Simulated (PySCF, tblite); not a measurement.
# C₄H₁₀BrNSi: geometry, infrared bands and NMR shifts

Wanted: the infrared bands and NMR shifts of C₄H₁₀BrNSi (`C=C[Si@H](Br)N(C)C`), by calculation.

Computed with tblite 0.8.0 and PySCF 2.14.0, with density-fitted response routines of our own, on a single molecule in the gas phase. Atoms count from 0, in the outputs and in this text.

**1. Starting geometry**

17 atoms, charge 0, multiplicity 1; geometry from: force field or distance geometry start.

Bonds of the start (Å): C0–C1 1.37, C1–Si2 1.84, Si2–Br3 2.28, Si2–N4 1.79, N4–C5 1.44, N4–C6 1.44, C0–H7 1.08, C0–H8 1.08, C1–H9 1.09, Si2–H10 1.45, C5–H11 1.11, C5–H12 1.11, C5–H13 1.09, C6–H14 1.11, C6–H15 1.10, C6–H16 1.10.

**2. Relaxing the molecule with GFN2-xTB**

What the job is given:

```
{"job": {"kind": "relax", "xc": "GFN2-xTB", "basis": "xTB"}, "charge": 0, "multiplicity": 1}
C      2.753300     0.151600     1.138800
C      1.987900     0.182700     0.008900
Si     0.478500    -0.856000    -0.132700
Br     0.510100    -1.984500    -2.109800
N     -1.004600     0.142700    -0.178200
C     -2.207900    -0.640000    -0.079700
C     -0.959900     1.326600     0.631700
H      2.446300    -0.477700     1.958500
H      3.634100     0.781500     1.167900
H      2.295700     0.825700    -0.811100
H      0.483200    -1.850400     0.928300
H     -3.088700     0.005600    -0.271200
H     -2.165200    -1.389500    -0.896300
H     -2.300300    -1.222400     0.841000
H      0.059400     1.755200     0.581200
H     -1.630900     2.084700     0.194100
H     -1.298000     1.176200     1.668100
```

On the command line:

```
OMP_NUM_THREADS=1 python probes_run.py task.json out
```

This one command runs all jobs of the session in turn.

The log of the run:

```text
step      E/eV     max force
  0    -609.91203    2.535
  1    -610.05674    2.067
  2    -610.11114    0.525
  3    -610.13977    0.542
  4    -610.16333    0.285
  5    -610.16811    0.208
  6    -610.17841    0.356
  7    -610.18492    0.361
  8    -610.19347    0.200
  9    -610.19975    0.185
 10    -610.20659    0.189
 11    -610.21240    0.213
 12    -610.21715    0.169
 13    -610.22062    0.123
 14    -610.22321    0.128
 15    -610.22597    0.164
 16    -610.22949    0.197
 17    -610.23269    0.138
 18    -610.23490    0.104
 19    -610.23641    0.111
 20    -610.23771    0.120
 21    -610.23907    0.120
 22    -610.24045    0.098
 23    -610.24173    0.093
 24    -610.24303    0.103
 25    -610.24432    0.095
 26    -610.24548    0.078
 27    -610.24655    0.077
 28    -610.24772    0.098
 29    -610.24916    0.124
 30    -610.25074    0.110
 31    -610.25201    0.095
 32    -610.25286    0.063
 33    -610.25361    0.093
 34    -610.25454    0.116
 35    -610.25568    0.109
 36    -610.25675    0.076
 37    -610.25755    0.074
 38    -610.25823    0.064
 39    -610.25903    0.088
 40    -610.26005    0.096
 41    -610.26099    0.077
 42    -610.26169    0.118
 43    -610.26238    0.063
 44    -610.26381    0.090
 45    -610.26532    0.125
 46    -610.26704    0.118
 47    -610.26816    0.068
 48    -610.26877    0.043
 49    -610.26916    0.053
 50    -610.26958    0.055
 51    -610.26990    0.036
 52    -610.27011    0.035
 53    -610.27028    0.044
 54    -610.27047    0.050
 55    -610.27072    0.042
 56    -610.27104    0.041
 57    -610.27130    0.043
 58    -610.27173    0.057
 59    -610.27216    0.054
 60    -610.27246    0.036
 61    -610.27263    0.036
 62    -610.27277    0.029
 63    -610.27289    0.027
 64    -610.27301    0.027
 65    -610.27313    0.026
 66    -610.27324    0.026
 67    -610.27338    0.027
 68    -610.27357    0.028
 69    -610.27378    0.026
 70    -610.27395    0.028
 71    -610.27408    0.032
 72    -610.27422    0.033
 73    -610.27442    0.035
 74    -610.27472    0.041
 75    -610.27507    0.047
 76    -610.27537    0.041
 77    -610.27561    0.043
 78    -610.27583    0.039
 79    -610.27611    0.036
 80    -610.27647    0.049
 81    -610.27683    0.059
 82    -610.27713    0.058
 83    -610.27740    0.054
 84    -610.27772    0.051
 85    -610.27821    0.049
 86    -610.27870    0.049
 87    -610.27904    0.053
 88    -610.27941    0.052
 89    -610.27984    0.050
 90    -610.28027    0.047
 91    -610.28056    0.030
 92    -610.28071    0.020
 93    -610.28079    0.016
 94    -610.28083    0.015
 95    -610.28087    0.012
 96    -610.28089    0.012
 97    -610.28092    0.013
 98    -610.28094    0.013
 99    -610.28096    0.010
100    -610.28098    0.008
```

Along the way: (not every step is listed)

```tsv
step	energy from step 0 (eV)	largest force (eV/Å)
0	0.0000	2.5350
1	-0.1447	2.0671
2	-0.1991	0.5247
3	-0.2277	0.5420
4	-0.2513	0.2852
5	-0.2561	0.2085
6	-0.2664	0.3559
7	-0.2729	0.3609
8	-0.2814	0.2003
16	-0.3175	0.1967
24	-0.3310	0.1030
32	-0.3408	0.0626
40	-0.3480	0.0963
48	-0.3567	0.0429
56	-0.3590	0.0405
64	-0.3610	0.0269
72	-0.3622	0.0327
80	-0.3644	0.0491
88	-0.3674	0.0520
95	-0.3688	0.0122
96	-0.3689	0.0118
97	-0.3689	0.0131
98	-0.3689	0.0129
99	-0.3689	0.0105
100	-0.3690	0.0083
```

Distances of close pairs at the start and the end, largest changes first:

```tsv
bond	before (Å)	after (Å)	change (Å)
Si2–N4	1.789	1.713	-0.076
Si2–Br3	2.277	2.228	-0.049
C0–C1	1.365	1.322	-0.043
C1–Si2	1.838	1.874	+0.037
C5–H12	1.109	1.087	-0.022
C6–H14	1.107	1.088	-0.019
C5–H11	1.109	1.093	-0.016
Si2–H10	1.454	1.465	+0.011
```

The final coordinates are the input of the step that follows.

**3. Harmonic vibrations with GFN2-xTB**

What the job is given:

```
{"job": {"kind": "ir", "xc": "GFN2-xTB", "basis": "xTB"}, "charge": 0, "multiplicity": 1}
C      2.898972     0.256766     0.931376
C      1.961797     0.194379     0.001231
Si     0.485244    -0.958096     0.073713
Br     0.453662    -2.150846    -1.808043
N     -0.933208     0.000804     0.038674
C     -2.231519    -0.521046    -0.314332
C     -1.024065     1.191666     0.847879
H      2.863781    -0.358030     1.816558
H      3.746120     0.921002     0.857667
H      2.053655     0.830539    -0.871677
H      0.601716    -1.963003     1.132920
H     -2.809469     0.253127    -0.825188
H     -2.129119    -1.371873    -0.982750
H     -2.792808    -0.837641     0.572220
H     -0.028266     1.572115     1.063361
H     -1.586838     1.958807     0.309827
H     -1.536654     0.993360     1.796117
```

The log of the run:

```text
mode    cm-1     km/mol
  1      28.0      0.34
  2      48.4      0.22
  3     120.1      6.96
  4     123.5      1.96
  5     132.4      1.07
  6     178.7     12.54
  7     191.9      1.31
  8     268.9      2.99
  9     274.6      6.42
 10     301.4      5.90
 11     395.7      6.52
 12     436.0     28.20
 13     505.0     23.39
 14     651.3    103.59
 15     685.1    107.02
 16     715.5    280.81
 17     760.1    123.17
 18     923.9     13.80
 19    1010.2     11.20
 20    1025.4     13.51
 21    1045.4    130.61
 22    1062.1      4.49
 23    1090.4      0.52
 24    1129.5      3.89
 25    1202.4     47.21
 26    1270.5      0.96
 27    1313.1     74.73
 28    1423.5      1.94
 29    1424.8      3.10
 30    1435.6      2.87
 31    1477.3      0.53
 32    1487.5      2.99
 33    1499.5      7.75
 34    1510.5      1.20
 35    1680.3     20.82
 36    2232.6    260.37
 37    2910.2     40.80
 38    2911.7     74.29
 39    2962.6     25.18
 40    2967.8     66.66
 41    3028.8     30.72
 42    3029.6     20.92
 43    3043.2     26.56
 44    3082.0     30.43
 45    3102.1     40.72
```

The strongest bands and the atoms that carry them (share of the mass-weighted mode):

```tsv
cm⁻¹	km/mol	atoms
651	103.6	H10 80 %
685	107.0	H10 60 %, C1 11 %
716	280.8	H10 37 %, Si2 29 %, C1 10 %
760	123.2	Si2 44 %, C1 19 %
1045	130.6	H14 23 %, N4 17 %, C6 16 %, H12 15 %
1313	74.7	N4 49 %, C6 10 %, C5 10 %
2233	260.4	H10 97 %
2912	74.3	H13 85 %
```

**4. Nuclear shieldings: PBE0/pcSseg-1**

Same as in step 3 but for these lines:

```diff
@@ -1,2 +1,2 @@
-{"job": {"kind": "ir", "xc": "GFN2-xTB", "basis": "xTB"}, "charge": 0, "multiplicity": 1}
+{"job": {"kind": "nmr", "xc": "PBE0", "basis": "pcSseg-1"}, "charge": 0, "multiplicity": 1}
 C      2.898972     0.256766     0.931376
```

Level: GIAO PBE0/pcSseg-1 NMR shielding, non-relativistic, gas phase.

The log of the run:

```text
coarse grid: 64304 points
cycle   1  E = -3075.8427838244  dE = -5.476e-01  |g| = 7.813e-01  |ddm| = 3.730e+00
cycle   2  E = -3075.8345508811  dE =  8.233e-03  |g| = 5.659e-01  |ddm| = 8.915e-01
cycle   3  E = -3075.8847343833  dE = -5.018e-02  |g| = 2.072e-01  |ddm| = 6.770e-01
cycle   4  E = -3075.8937583030  dE = -9.024e-03  |g| = 5.122e-02  |ddm| = 2.226e-01
cycle   5  E = -3075.8942804697  dE = -5.222e-04  |g| = 1.260e-02  |ddm| = 5.202e-02
cycle   6  E = -3075.8943171222  dE = -3.665e-05  |g| = 3.375e-03  |ddm| = 1.220e-02
cycle   7  E = -3075.8943195287  dE = -2.407e-06  |g| = 1.162e-03  |ddm| = 3.314e-03
final grid: 134544 points
cycle   8  E = -3075.8943157309  dE =  5.023e-07  |g| = 1.879e-03  |ddm| = 2.852e-03
cycle   9  E = -3075.8943139345  dE =  1.796e-06  |g| = 3.230e-03  |ddm| = 3.783e-03
cycle  10  E = -3075.8943166320  dE = -2.698e-06  |g| = 1.681e-04  |ddm| = 2.428e-03
cycle  11  E = -3075.8943166390  dE = -6.983e-09  |g| = 2.026e-05  |ddm| = 1.550e-04
cycle  12  E = -3075.8943166391  dE = -7.913e-11  |g| = 7.249e-06  |ddm| = 2.466e-05
converged SCF energy = -3075.8943166391

GIAO shielding tensors (ppm)
atom      isotropic    diamagn.    paramagn.     s11        s22        s33       span
  0 C       42.753     252.659    -209.906    -86.281     45.851    168.689    254.971
  1 C       40.637     263.496    -222.858    -77.001     34.736    164.176    241.177
  2 Si     352.951     881.250    -528.300    316.131    350.009    392.712     76.582
  3 Br    2615.011    3126.911    -511.900   2362.839   2608.482   2873.712    510.873
  4 N      236.393     328.628     -92.235    213.857    235.085    260.237     46.379
  5 C      148.349     243.171     -94.823    125.610    134.705    184.731     59.120
  6 C      147.274     246.013     -98.738    124.310    132.501    185.012     60.702
  7 H       25.455      30.810      -5.355     21.027     24.986     30.352      9.325
  8 H       25.173      28.300      -3.127     21.666     24.639     29.214      7.549
  9 H       25.154      33.032      -7.878     21.499     25.251     28.711      7.212
 10 H       25.945      30.050      -4.105     21.759     24.351     31.725      9.966
 11 H       29.371      29.021       0.350     25.215     26.357     36.540     11.324
 12 H       28.130      29.598      -1.468     21.307     31.128     31.955     10.647
 13 H       29.386      28.439       0.947     24.858     26.605     36.695     11.837
 14 H       28.607      31.914      -3.307     22.711     29.485     33.625     10.914
 15 H       29.240      30.390      -1.150     24.758     26.474     36.487     11.729
 16 H       29.323      29.945      -0.623     24.767     26.551     36.649     11.882
```

Run time: 37 s. Hardware: 1 thread of Arm Neoverse V2, shared host; peak memory 0.84 GiB.

Shifts follow as δ = σ(reference) − σ, with reference shieldings (ppm) from runs at the same level and on the same kind of geometry: 1H TMS 31.72, 13C TMS 186.9, 29Si TMS 349.2, 15N NH3 267.7, 79Br HBr 2622. The references are single molecules in the gas phase, so shifts against H2O, NH3, PH3, H3PO4 or CFCl3 are not on the usual liquid scales and can be off by tens of ppm. Atoms listed in one row are averaged.

```tsv
atoms	environment	σ (ppm)	δ (ppm)	δ scaled to CDCl3
C1	alkene CH	40.6	146.3	140.9
C0	terminal =CH2 carbon	42.8	144.2	138.8
C5, C6	methyl carbon bonded to N	147.8	39.1	36.3
H9	hydrogen on an alkene CH	25.15	6.56	6.29
H8	hydrogen on a terminal =CH2 carbon	25.17	6.54	6.27
H7	hydrogen on a terminal =CH2 carbon	25.46	6.26	6.01
H10	hydrogen on a silicon bonded to C, Br, N	25.95	5.77	–
H11, H12, H13, H14, H15, H16	hydrogen on a methyl carbon bonded to N	29.01	2.71	2.66
Si2	silicon bonded to C, Br, N, H	353.0	-3.8	–
Br3	bromine bonded to Si	2615	7	–
N4	nitrogen bonded to 2 C, Si	236.4	31.3	–
```

The scaled column applies a straight-line fit of computed shieldings to shifts measured in CDCl3, with any fitted terms for Cl, Br or S neighbours (root-mean-square error 0.16 ppm for H, 1.9 ppm for C).

The run also stored atomic charges by several schemes (e):

```tsv
atoms	Mulliken	IAO	Hirshfeld	ESP fit
C0	-0.14	-0.27	-0.07	-0.25
C1	-0.51	-0.44	-0.14	-0.23
Si2	1.03	0.98	0.37	0.16
Br3	-0.40	-0.28	-0.12	-0.16
N4	-0.79	-0.51	-0.18	-0.04
C5, C6	-0.07	-0.30	-0.07	-0.34
```

Mayer bond orders: C0–C1 1.97, C1–Si2 0.89, Si2–Br3 0.89, Si2–N4 1.01, N4–C5 0.96, N4–C6 0.96.

**5. Outcome**

| quantity | value |
| --- | --- |
| strongest single infrared mode (GFN2-xTB) | 716 cm⁻¹, 281 km/mol |
| zero-point energy (GFN2-xTB) | 83.1 kcal/mol |
| 13C shifts against TMS (PBE0/pcSseg-1, means over atoms taken as alike) | 146.3, 144.2, 39.1 ppm |
| 1H shifts against TMS (PBE0/pcSseg-1, means over atoms taken as alike) | 6.56, 6.54, 6.26, 5.77, 2.71 ppm |
| 29Si shifts against TMS (PBE0/pcSseg-1) | -3.8 ppm |
| 79Br shifts against HBr (PBE0/pcSseg-1) | 7 ppm |
| 15N shifts against NH3 (PBE0/pcSseg-1) | 31.3 ppm |

**Reading.** Relaxing lowered the energy by 0.369 eV in 100 steps; the close pair that moved most is Si2–N4, from 1.789 to 1.713 Å. All 45 modes are real, so the xTB geometry is a minimum. The strongest single mode, at 716 cm⁻¹, is carried by H10, Si2, C1. Unscaled tight-binding wavenumbers are off by several per cent, some by more. Its intensities can rank the bands wrongly. The most deshielded carbon is C1 (alkene CH), at 146.3 ppm: as expected for a trigonal carbon in a double bond. The most deshielded hydrogen is H9 (hydrogen on an alkene CH), at 6.56 ppm: a vinylic proton, deshielded by the sp2 carbon and the C=C anisotropy. At PBE0/pcSseg-1: The largest span, 511 ppm, is at Br3, where the paramagnetic term is -512 ppm. Spin-orbit coupling is left out, which matters for shieldings and couplings at and beside the heavy atoms.
